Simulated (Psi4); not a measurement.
# BClF2 (chlorodifluoroborane): DSD-PBEP86/aug-cc-pVDZ (density fitting for correlation)

What is the vertical singlet–triplet gap of BClF2 (chlorodifluoroborane) at DSD-PBEP86/aug-cc-pVDZ (density fitting for correlation)? 

Program for the calculation: Psi4 1.11.

## 1. The structure to begin with

BClF2 has 4 atoms, charge 0, and is taken as a singlet. SMILES: `FB(F)Cl`. The coordinates come from a PBE0-D4/def2-TZVP relaxation.

Bond lengths: F1–B2 1.310 Å, B2–F3 1.310 Å, B2–Cl4 1.740 Å. Angles: F1–B2–F3 119.0°, F1–B2–Cl4 120.5°, F3–B2–Cl4 120.5°.

## 2. A single-point energy at DSD-PBEP86/aug-cc-pVDZ (density fitting for correlation)

Contents of bclf2.xyz:

```xyz
4
BClF2
F     -0.173700    -1.254300    -0.546300
B     -0.067100    -0.041300    -0.062000
F     -1.011600     0.830100    -0.317700
Cl     1.307900     0.405300     0.905700
```

Contents of bclf2_ase.py:

```python
import numpy as np
from ase.calculators.psi4 import Psi4
from ase.io import read

atoms = read('bclf2.xyz')
calc = Psi4(atoms=atoms, method='dsd-pbep86', basis='aug-cc-pVDZ', memory='1600MB', num_threads=1, charge=0, multiplicity=1, label='bclf2', reference='rks')
calc.psi4.set_options({'puream': True, 'e_convergence': 1e-09, 'd_convergence': 1e-08, 'scf_type': 'pk', 'dft_radial_points': 99, 'dft_spherical_points': 590, 'num_frozen_docc': 8})
atoms.calc = calc

print(f'energy: {atoms.get_potential_energy():.6f} eV')
```

The run is started by

```bash
$ python bclf2_ase.py
```

bclf2.dat:

```text
[...]
  Running in c1 symmetry.
[...]
  Nuclear repulsion =  142.136300753478139
[...]
  Multiplicity = 1
[...]
  Nalpha       = 20
  Nbeta        = 20
[...]
    Number of basis functions: 96
[...]
   @RKS iter   1:  -683.84815550976202   -5.50644e-01   4.42088e-03 DIIS/ADIIS
[...]
   @RKS iter  11:  -683.90888329545226   -1.36424e-12   3.15769e-09 DIIS
[...]
    Orbital Energies [Eh]
    ---------------------
    Doubly Occupied:
       1A   -103.711579     2A    -25.794926     3A    -25.794876
       4A    -10.213339     5A     -7.778036     6A     -7.774418
       7A     -7.773615     8A     -7.493725     9A     -1.548384
      10A     -1.517733    11A     -1.056824    12A     -0.773618
      13A     -0.725300    14A     -0.682464    15A     -0.673782
      16A     -0.614637    17A     -0.606830    18A     -0.544721
      19A     -0.462923    20A     -0.452069
[...]
  @RKS Final Energy:  -683.90888329545226
   => Energetics <=
    Nuclear Repulsion Energy =            142.1363007534781389
    One-Electron Energy =               -1229.3466818368460736
    Two-Electron Energy =                 418.4272442995608117
    DFT Exchange-Correlation Energy =     -15.1257465116450085
    Empirical Dispersion Energy =           0.0000000000000000
    VV10 Nonlocal Energy =                  0.0000000000000000
    Total Energy =                       -683.9088832954522559
[...]
 Multipole Moments:
 ------------------------------------------------------------------------------------
     Multipole            Electronic (a.u.)      Nuclear  (a.u.)        Total (a.u.)
 ------------------------------------------------------------------------------------
 L = 1.  Multiply by 2.5417464519 to convert [e a0] to [Debye]
 Dipole X            :         -0.9160119            0.9901965            0.0741845
 Dipole Y            :         -0.2972117            0.3216348            0.0244231
 Dipole Z            :         -0.6444812            0.6969061            0.0524249
 Magnitude           :                                                    0.0940649
[...]
```

On the terminal:

```text
energy: -18618.993498 eV
```

Wall time 18 s (1 thread of Intel Xeon Platinum 8259CL at 2.50GHz (Skylake/Cascade Lake), shared host); peak memory 0.8 GiB.

## 3. The triplet at the same level

bclf2.xyz is that of step 2.

Contents of bclf2.py:

```python
import psi4

psi4.set_memory(1600000000)
psi4.set_num_threads(1)
psi4.core.set_output_file('output.dat', False)

with open('bclf2.xyz') as f:
    atoms = ''.join(f.readlines()[2:])
molecule = psi4.geometry('0 3\n' + atoms + 'symmetry c1')

options = {'basis': 'aug-cc-pVDZ', 'reference': 'uks', 'puream': True, 'e_convergence': 1e-09, 'd_convergence': 1e-08, 'scf_type': 'pk', 'dft_radial_points': 99, 'dft_spherical_points': 590, 'num_frozen_docc': 8, 'maxiter': 100}
psi4.set_options(options)

energy_value, wavefunction = psi4.energy("dsd-pbep86", return_wfn=True)
print(f'dsd-pbep86 energy: {energy_value:.10f} Eh')
```

The run is started by

```bash
$ python bclf2.py
```

output.dat:

```text
[...]
  Running in c1 symmetry.
[...]
  Nuclear repulsion =  142.136300753478139
[...]
  Multiplicity = 3
[...]
  Nalpha       = 21
  Nbeta        = 19
[...]
    Number of basis functions: 96
[...]
   @UKS iter   1:  -683.50540866045162   -2.07897e-01   5.17626e-03 DIIS/ADIIS
[...]
   @UKS iter  16:  -683.61323812822582   -2.83080e-11   6.84924e-09 DIIS
[...]
   @S^2 Observed:                2.010539456E+00
[...]
    Orbital Energies [Eh]
    ---------------------
    Alpha Occupied:
       1A   -103.863421     2A    -25.728683     3A    -25.728651
       4A    -10.357984     5A     -7.939522     6A     -7.915923
       7A     -7.913878     8A     -7.371373     9A     -1.486002
      10A     -1.456514    11A     -1.185499    12A     -0.735321
      13A     -0.678338    14A     -0.674948    15A     -0.643496
      16A     -0.614081    17A     -0.577361    18A     -0.566768
      19A     -0.560220    20A     -0.543080    21A     -0.148328
    Alpha Virtual:
      22A      0.014941    23A      0.049907    24A      0.051513
      25A      0.058029    26A      0.089498    27A      0.106220
[...]
  @UKS Final Energy:  -683.61323812822582
   => Energetics <=
    Nuclear Repulsion Energy =            142.1363007534781389
    One-Electron Energy =               -1228.5560409423424062
    Two-Electron Energy =                 417.9318330212634578
    DFT Exchange-Correlation Energy =     -15.1253309606248667
    Empirical Dispersion Energy =           0.0000000000000000
    VV10 Nonlocal Energy =                  0.0000000000000000
    Total Energy =                       -683.6132381282258166
[...]
 Multipole Moments:
 ------------------------------------------------------------------------------------
     Multipole            Electronic (a.u.)      Nuclear  (a.u.)        Total (a.u.)
 ------------------------------------------------------------------------------------
 L = 1.  Multiply by 2.5417464519 to convert [e a0] to [Debye]
 Dipole X            :          0.3920614            0.9901965            1.3822579
 Dipole Y            :          0.1277485            0.3216348            0.4493833
 Dipole Z            :          0.2753321            0.6969061            0.9722382
 Magnitude           :                                                    1.7486650
[...]
```

The script printed:

```text
dsd-pbep86 energy: -683.9279194896 Eh
```

Run time: 29 s. Hardware: 1 thread of Intel Xeon Platinum 8259CL at 2.50GHz (Skylake/Cascade Lake), shared host; peak memory 0.76 GiB.

## 4. Summary of results

Level: DSD-PBEP86/aug-cc-pVDZ (density fitting for correlation), 8 core orbitals frozen.

| quantity | value |
| --- | --- |
| singlet: total energy | -684.23540 Eh |
| singlet: HOMO energy (SCF part's orbitals) | -12.30 eV |
| singlet: LUMO energy (SCF part's orbitals) | 0.81 eV |
| singlet: HOMO–LUMO gap (SCF part's orbitals) | 13.12 eV |
| triplet: total energy | -683.92792 Eh |
| triplet: HOMO energy (SCF part's orbitals) (highest over α and β) | -4.04 eV |
| triplet: ⟨S²⟩ | 2.011 |
| vertical energy of the triplet above the singlet | 8.367 eV |

In words: At this shape the triplet lies 8.37 eV (807 kJ/mol) above the singlet.
